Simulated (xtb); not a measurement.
# CH3BrF2Ge (SMILES F[CH2][GeH]([F])[Br]): GFN2-xTB (symmetry threshold 0.01)

Aim: vibrational wavenumbers of CH3BrF2Ge. 

The results are computed with xtb 6.7.1 later snapshot.

2 further runs of the same task are left out: 2 set aside as unsound or not needed.

## (1) The structure to begin with

The species is CH3BrF2Ge (8 atoms), meant as a singlet with charge 0. As SMILES, `F[CH2][GeH]([F])[Br]`. Geometry: optimised at GFN2-xTB. This is one conformer, not always the lowest.

Bond lengths: F1–C2 1.369 Å, C2–Ge3 2.012 Å, Ge3–F4 1.759 Å, Ge3–Br5 2.273 Å, C2–H6 1.092 Å, C2–H7 1.094 Å, Ge3–H8 1.514 Å. Some angles: F1–C2–Ge3 108.3°, C2–Ge3–F4 103.6°, C2–Ge3–Br5 113.1°, F4–Ge3–Br5 105.4°, F1–C2–H6 107.9°, F1–C2–H7 107.8°, Ge3–C2–H6 110.4°, Ge3–C2–H7 112.3°, C2–Ge3–H8 119.4°, F4–Ge3–H8 103.1°.

## (2) The harmonic vibrations at GFN2-xTB (symmetry threshold 0.01)

Input file input.inp:

```
$symmetry
   desy=0.01
$end
```

Input file struc.tmol:

```
$coord
     -1.510004557143      2.513354643014      2.518815951514  f
      0.557960535557      1.292062443190      1.556246155413  c
     -0.621228566209     -1.110157406434     -1.145608668532  ge
      1.343935425311     -3.761821104509     -0.744967832850  f
      0.172739865052      0.309178091250     -5.121195592258  br
      1.454748965259      0.254054780195      3.098905179990  h
      1.853159924114      2.725873242989      0.820878131276  h
     -3.251292694680     -2.222563586956     -0.983073324553  h
$end
```

Launch:

```bash
xtb --gfn 2 --hess -u 0 --input input.inp -P 1 -- struc.tmol | tee xtb.out
```

The log of the run:

```text
* xtb version 6.7.1
   ID    Z sym.   atoms
    1    9 f      1, 4
    2    6 c      2
    3   32 ge     3
    4   35 br     5
    5    1 h      6-8

           -------------------------------------------------
          |                Calculation Setup                |
           -------------------------------------------------

          program call               : xtb --gfn 2 --hess -u 0 --input input.inp -P 1 -- struc.tmol
          coordinate file            : struc.tmol
          omp threads                :                     1

           -------------------------------------------------
          |                 G F N 2 - x T B                 |
           -------------------------------------------------

      * Hamiltonian:
        H0-scaling (s, p, d)           1.850000    2.230000    2.230000
        zeta-weighting                 0.500000
      * Dispersion:
        s8                             2.700000
        a1                             0.520000
        a2                             5.000000
        s9                             5.000000
      * Repulsion:
        kExp                           1.500000    1.000000
        rExp                           1.000000
      * Coulomb:
        alpha                          2.000000
        third order                    shell-resolved
        anisotropic                    true
        a3                             3.000000
        a5                             4.000000
        cn-shift                       1.200000
        cn-exp                         4.000000
        max-rad                        5.000000

          ...................................................
          :                      SETUP                      :
          :.................................................:
          :  # basis functions                  35          :
          :  # atomic orbitals                  33          :
          :  # shells                           15          :
          :  # electrons                        32          :
          :  max. iterations                   250          :
          :  Hamiltonian                  GFN2-xTB          :
          :  restarted?                      false          :
          :  GBSA solvation                  false          :
          :  PC potential                    false          :
          :  electronic temp.          300.0000000     K    :
          :  accuracy                    1.0000000          :
          :  -> integral cutoff          0.2500000E+02      :
          :  -> integral neglect         0.1000000E-07      :
          :  -> SCF convergence          0.1000000E-05 Eh   :
          :  -> wf. convergence          0.1000000E-03 e    :
          :  Broyden damping             0.4000000          :
          :  net charge                          0          :
          :  unpaired electrons                  0          :
          ...................................................

 iter      E             dE          RMSdq      gap      omega  full diag
   1    -18.9217885 -0.189218E+02  0.872E+00    5.29       0.0  T
   2    -18.7142111  0.207577E+00  0.130E+01    6.92       1.0  T
   3    -19.2666734 -0.552462E+00  0.446E+00    6.11       1.0  T
   4    -19.2888169 -0.221435E-01  0.148E+00    5.82       1.0  T
   5    -19.2861839  0.263304E-02  0.159E+00    5.75       1.0  T
   6    -19.2903629 -0.417903E-02  0.548E-01    5.87       1.0  T
   7    -19.2906153 -0.252405E-03  0.413E-01    5.84       1.0  T
   8    -19.2905937  0.216233E-04  0.377E-01    5.79       1.0  T
   9    -19.2909028 -0.309127E-03  0.632E-02    5.81       1.0  T
  10    -19.2909058 -0.291672E-05  0.232E-02    5.81       1.5  T
  11    -19.2909064 -0.621555E-06  0.849E-03    5.81       4.2  T
  12    -19.2909064 -0.380144E-07  0.446E-03    5.81       7.9  T
  13    -19.2909064 -0.122496E-07  0.176E-03    5.81      20.1  T
  14    -19.2909064 -0.614818E-09  0.786E-04    5.81      45.0  T
  15    -19.2909064 -0.577117E-09  0.188E-04    5.81     187.8  T

   *** convergence criteria satisfied after 15 iterations ***

         #    Occupation            Energy/Eh            Energy/eV
      -------------------------------------------------------------
         1        2.0000           -0.8598069             -23.3965
       ...           ...                  ...                  ...
        10        2.0000           -0.5206957             -14.1689
        11        2.0000           -0.5159109             -14.0386
        12        2.0000           -0.4958129             -13.4918
        13        2.0000           -0.4846407             -13.1877
        14        2.0000           -0.4688845             -12.7590
        15        2.0000           -0.4542388             -12.3605
        16        2.0000           -0.4496989             -12.2369 (HOMO)
        17                         -0.2362722              -6.4293 (LUMO)
        18                         -0.1716468              -4.6707
        19                         -0.1417019              -3.8559
        20                         -0.1006542              -2.7389
        21                          0.0022658               0.0617
       ...                                ...                  ...
        33                          1.4507331              39.4765
      -------------------------------------------------------------
                  HL-Gap            0.2134267 Eh            5.8076 eV
             Fermi-level           -0.3429855 Eh           -9.3331 eV

 SCC (total)                   0 d,  0 h,  0 min,  0.005 sec
 SCC setup                      ...        0 min,  0.000 sec (  1.001%)
 Dispersion                     ...        0 min,  0.000 sec (  0.438%)
 classical contributions        ...        0 min,  0.000 sec (  0.094%)
 integral evaluation            ...        0 min,  0.001 sec ( 12.786%)
 iterations                     ...        0 min,  0.003 sec ( 64.018%)
 molecular gradient             ...        0 min,  0.001 sec ( 20.661%)
 printout                       ...        0 min,  0.000 sec (  0.829%)

         :::::::::::::::::::::::::::::::::::::::::::::::::::::
         ::                     SUMMARY                     ::
         :::::::::::::::::::::::::::::::::::::::::::::::::::::
         :: total energy             -19.232208979305 Eh    ::
         :: gradient norm              0.000030252964 Eh/a0 ::
         :: HOMO-LUMO gap              5.807636620728 eV    ::
         ::.................................................::
         :: SCC energy               -19.290902302120 Eh    ::
         :: -> isotropic ES            0.017846692333 Eh    ::
         :: -> anisotropic ES         -0.000896740348 Eh    ::
         :: -> anisotropic XC         -0.016162944221 Eh    ::
         :: -> dispersion             -0.004765666154 Eh    ::
         :: repulsion energy           0.058693322815 Eh    ::
         :: add. restraining           0.000000000000 Eh    ::
         :: total charge              -0.000000000000 e     ::
         :::::::::::::::::::::::::::::::::::::::::::::::::::::

           -------------------------------------------------
          |                Numerical Hessian                |
           -------------------------------------------------
step length          :   0.00500
SCC accuracy         :   0.30000
Hessian scale factor :   1.00000
frozen atoms in %    :   0.00000    0
RMS gradient         :   0.00003
estimated CPU  time      0.00 min

writing file <hessian>, containing the non-mass-weighted Hessian matrix in atomic units (Eₕ/Bohr²).

 projected vibrational frequencies (cm⁻¹)
eigval :       -0.00    -0.00    -0.00     0.00     0.00     0.00
eigval :       23.00   104.43   115.54   145.95   236.50   299.93
eigval :      461.78   537.01   575.09   585.88   734.51  1030.66
eigval :     1164.25  1220.00  1394.85  1857.04  2932.57  2951.24
           -------------------------------------------------
          |                Property Printout                |
           -------------------------------------------------

    * Orbital Energies and Occupations

         #    Occupation            Energy/Eh            Energy/eV
      -------------------------------------------------------------
         1        2.0000           -0.8598059             -23.3965
       ...           ...                  ...                  ...
         4        2.0000           -0.6832587             -18.5924
         5        2.0000           -0.6394341             -17.3999
         6        2.0000           -0.5800302             -15.7834
         7        2.0000           -0.5787754             -15.7493
         8        2.0000           -0.5529309             -15.0460
         9        2.0000           -0.5233362             -14.2407
        10        2.0000           -0.5206947             -14.1688
        11        2.0000           -0.5159099             -14.0386
        12        2.0000           -0.4958118             -13.4917
        13        2.0000           -0.4846405             -13.1877
        14        2.0000           -0.4688835             -12.7590
        15        2.0000           -0.4542377             -12.3604
        16        2.0000           -0.4496980             -12.2369 (HOMO)
        17                         -0.2362721              -6.4293 (LUMO)
        18                         -0.1716464              -4.6707
        19                         -0.1417018              -3.8559
        20                         -0.1006542              -2.7389
        21                          0.0022665               0.0617
        22                          0.0124439               0.3386
        23                          0.0168475               0.4584
        24                          0.0230337               0.6268
        25                          0.0782946               2.1305
        26                          0.0893992               2.4327
        27                          0.1184280               3.2226
       ...                                ...                  ...
        33                          1.4507331              39.4765
      -------------------------------------------------------------
                  HL-Gap            0.2134259 Eh            5.8076 eV
             Fermi-level           -0.3429850 Eh           -9.3331 eV

     #   Z          covCN         q      C6AA      α(0)
     1   9          0.795    -0.227    11.519     4.009
     2   6          3.509     0.061    20.974     6.775
     3  32          3.382     0.330   173.164    24.043
     4   9          0.715    -0.281    12.115     4.110
     5  35          0.842    -0.088   187.224    22.061
     6   1          0.924     0.081     1.971     2.196
     7   1          0.924     0.079     1.987     2.205
     8   1          0.935     0.045     2.380     2.412

 Mol. C6AA /au·bohr⁶  :       1784.209108
 Mol. C8AA /au·bohr⁸  :      90625.231441
 Mol. α(0) /au        :         67.810596

Wiberg/Mayer (AO) data.
largest (>0.10) Wiberg bond orders for each atom

 ---------------------------------------------------------------------------
     #   Z sym  total        # sym  WBO       # sym  WBO       # sym  WBO
 ---------------------------------------------------------------------------
     1   9      1.064 --     2      0.950
     2   6      3.880 --     6      0.957     7      0.955     1      0.950
                             3      0.779     8      0.109
     3  32      3.868 --     5      1.151     4      1.075     2      0.779
                             8      0.755
     4   9      1.214 --     3      1.075
     5  35      1.376 --     3      1.151
     6   1      0.993 --     2      0.957
     7   1      0.994 --     2      0.955
     8   1      0.998 --     3      0.755     2      0.109
 ---------------------------------------------------------------------------

Topologies differ in total number of bonds
Writing topology from bond orders to xtbtopo.mol

molecular dipole:
Molecule has no symmetry elements
It seems to be the C1 point group
                 x           y           z       tot (Debye)
 q only:       -0.103       0.306       0.077
   full:       -0.282      -0.051       1.364       3.542
molecular quadrupole (traceless):
                xx          xy          yy          xz          yz          zz
 q only:        3.316       4.958      -2.881       3.211      -1.805      -0.435
  q+dip:        9.004       6.684       1.887       5.717       1.139     -10.891
   full:        8.943       6.380       1.706       5.560       1.462     -10.649

           -------------------------------------------------
          |               Frequency Printout                |
           -------------------------------------------------
 projected vibrational frequencies (cm⁻¹)
eigval :       -0.00    -0.00    -0.00     0.00     0.00     0.00
eigval :       23.00   104.43   115.54   145.95   236.50   299.93
eigval :      461.78   537.01   575.09   585.88   734.51  1030.66
eigval :     1164.25  1220.00  1394.85  1857.04  2932.57  2951.24
 reduced masses (amu)
    1:     24.37    2:     10.05    3:     19.58    4:     35.54    5:     15.27    6:     17.10
    7:      5.66    8:      3.96    9:      8.05   10:     15.51   11:     12.43   12:     24.99
   13:     20.90   14:      2.78   15:      1.32   16:      1.04   17:      1.33   18:      8.25
   19:      1.11   20:      1.22   21:      1.07   22:      1.02   23:      1.07   24:      1.08
 IR intensities (km·mol⁻¹)
    1:      0.31    2:      0.45    3:      0.14    4:      0.11    5:      0.44    6:      0.75
    7:      9.28    8:      2.36    9:     25.67   10:     15.48   11:      3.85   12:     23.61
   13:    128.07   14:     80.80   15:     76.73   16:    120.09   17:    107.70   18:     61.86
   19:     20.79   20:      9.83   21:      3.17   22:    241.92   23:     15.71   24:      8.81
 Raman intensities (Ä⁴*amu⁻¹)
    1:      0.00    2:      0.00    3:      0.00    4:      0.00    5:      0.00    6:      0.00
    7:      0.00    8:      0.00    9:      0.00   10:      0.00   11:      0.00   12:      0.00
   13:      0.00   14:      0.00   15:      0.00   16:      0.00   17:      0.00   18:      0.00
   19:      0.00   20:      0.00   21:      0.00   22:      0.00   23:      0.00   24:      0.00
 output can be read by thermo (or use thermo option).
 writing <g98.out> molden fake output.
 recommended (thermochemical) frequency scaling factor: 1.0
           -------------------------------------------------
          |             Thermodynamic Functions             |
           -------------------------------------------------

c1  symmetry found (for desy threshold:  0.10E-01) used in thermo

          ...................................................
          :                      SETUP                      :
          :.................................................:
          :  # frequencies                          18      :
          :  # imaginary freq.                       0      :
          :  linear?                             false      :
          :  only rotor calc.                    false      :
          :  symmetry                               c1      :
          :  rotational number                       1      :
          :  scaling factor                  1.0000000      :
          :  rotor cutoff                   50.0000000 cm⁻¹ :
          :  imag. cutoff                  -20.0000000 cm⁻¹ :
          :.................................................:

    mode    ω/cm⁻¹     T·S(HO)/kcal·mol⁻¹    T·S(FR)/kcal·mol⁻¹   T·S(vib)
   ------------------------------------------------------------------------
       1     23.00    -1.89524 (  4.29%)    -1.28602 ( 95.71%)    -1.31213
       2    104.43    -1.00475 ( 95.01%)    -0.83825 (  4.99%)    -0.99644
       3    115.54    -0.94621 ( 96.61%)    -0.80830 (  3.39%)    -0.94153
       4    145.95    -0.81227 ( 98.64%)    -0.73911 (  1.36%)    -0.81127
       5    236.50    -0.54534 ( 99.80%)    -0.59616 (  0.20%)    -0.54544
       6    299.93    -0.42257 ( 99.92%)    -0.52578 (  0.08%)    -0.42265
   ------------------------------------------------------------------------

   temp. (K)  partition function   enthalpy   heat capacity  entropy
                                   cal/mol     cal/K/mol   cal/K/mol   J/K/mol
 298.15  VIB   307.                 3056.300     16.500     19.628
         ROT  0.484E+06              888.727      2.981     28.995
         INT  0.149E+09             3945.028     19.481     48.623
         TR   0.902E+26             1481.212      4.968     41.866
         TOT                        5426.2400    24.4486    90.4890   378.6061

       T/K    H(0)-H(T)+PV         H(T)/Eh          T*S/Eh         G(T)/Eh
   ------------------------------------------------------------------------
    298.15    0.864726E-02    0.459414E-01    0.429943E-01    0.294711E-02
   ------------------------------------------------------------------------

         :::::::::::::::::::::::::::::::::::::::::::::::::::::
         ::                  THERMODYNAMIC                  ::
         :::::::::::::::::::::::::::::::::::::::::::::::::::::
         :: total free energy         -19.229261869543 Eh   ::
         ::.................................................::
         :: total energy              -19.232208979348 Eh   ::
         :: zero point energy           0.037294099284 Eh   ::
         :: G(RRHO) w/o ZPVE           -0.034346989479 Eh   ::
         :: G(RRHO) contrib.            0.002947109805 Eh   ::
         :::::::::::::::::::::::::::::::::::::::::::::::::::::

           -------------------------------------------------
          | TOTAL ENERGY              -19.232208979348 Eh   |
          | TOTAL ENTHALPY            -19.186267616187 Eh   |
          | TOTAL FREE ENERGY         -19.229261869543 Eh   |
          | GRADIENT NORM               0.000030792181 Eh/α |
          | HOMO-LUMO GAP               5.807614550467 eV   |
           -------------------------------------------------

------------------------------------------------------------------------
------------------------------------------------------------------------
 total:
 * wall-time:     0 d,  0 h,  0 min,  0.166 sec
 *  cpu-time:     0 d,  0 h,  0 min,  0.166 sec
 * ratio c/w:     1.000 speedup
 SCF:
 * wall-time:     0 d,  0 h,  0 min,  0.005 sec
 *  cpu-time:     0 d,  0 h,  0 min,  0.005 sec
 * ratio c/w:     1.000 speedup
 analytical hessian:
 * wall-time:     0 d,  0 h,  0 min,  0.154 sec
 *  cpu-time:     0 d,  0 h,  0 min,  0.154 sec
 * ratio c/w:     1.000 speedup
```

Standard error:

```text
normal termination of xtb
```

It also wrote vibspectrum:

```text
$vibrational spectrum
#  mode     symmetry     wave number   IR intensity    selection rules
#                         cm**(-1)      (km*mol⁻¹)        IR
     1                      -0.00         0.00000          -
     2                      -0.00         0.00000          -
     3                      -0.00         0.00000          -
     4                       0.00         0.00000          -
     5                       0.00         0.00000          -
     6                       0.00         0.00000          -
     7        a             23.00         9.28476         YES
     8        a            104.43         2.35628         YES
     9        a            115.54        25.67410         YES
    10        a            145.95        15.48197         YES
    11        a            236.50         3.84799         YES
    12        a            299.93        23.60676         YES
    13        a            461.78       128.07230         YES
    14        a            537.01        80.80365         YES
    15        a            575.09        76.73283         YES
    16        a            585.88       120.09129         YES
    17        a            734.51       107.70163         YES
    18        a           1030.66        61.86152         YES
    19        a           1164.25        20.78978         YES
    20        a           1220.00         9.82982         YES
    21        a           1394.85         3.17078         YES
    22        a           1857.04       241.92339         YES
    23        a           2932.57        15.70674         YES
    24        a           2951.24         8.80654         YES
$end
```

It took 0.18 s on 1 thread of Arm Neoverse V2, shared host.

## (3) Outcome

At GFN2-xTB (symmetry threshold 0.01):

```
                      quantity          value
                  total energy   -19.23221 Eh
                 dipole moment         3.54 D
                   HOMO energy      -12.24 eV
                   LUMO energy       -6.43 eV
                 HOMO–LUMO gap        5.81 eV
             dispersion energy  -12.51 kJ/mol
mean polarisability (D4 model)     67.8 bohr³
    lowest harmonic wavenumber        23 cm⁻¹
   highest harmonic wavenumber      2951 cm⁻¹
             zero-point energy    97.9 kJ/mol
```

**Reading.** All 18 modes are real, though the softest (23 cm⁻¹) is within numerical noise.
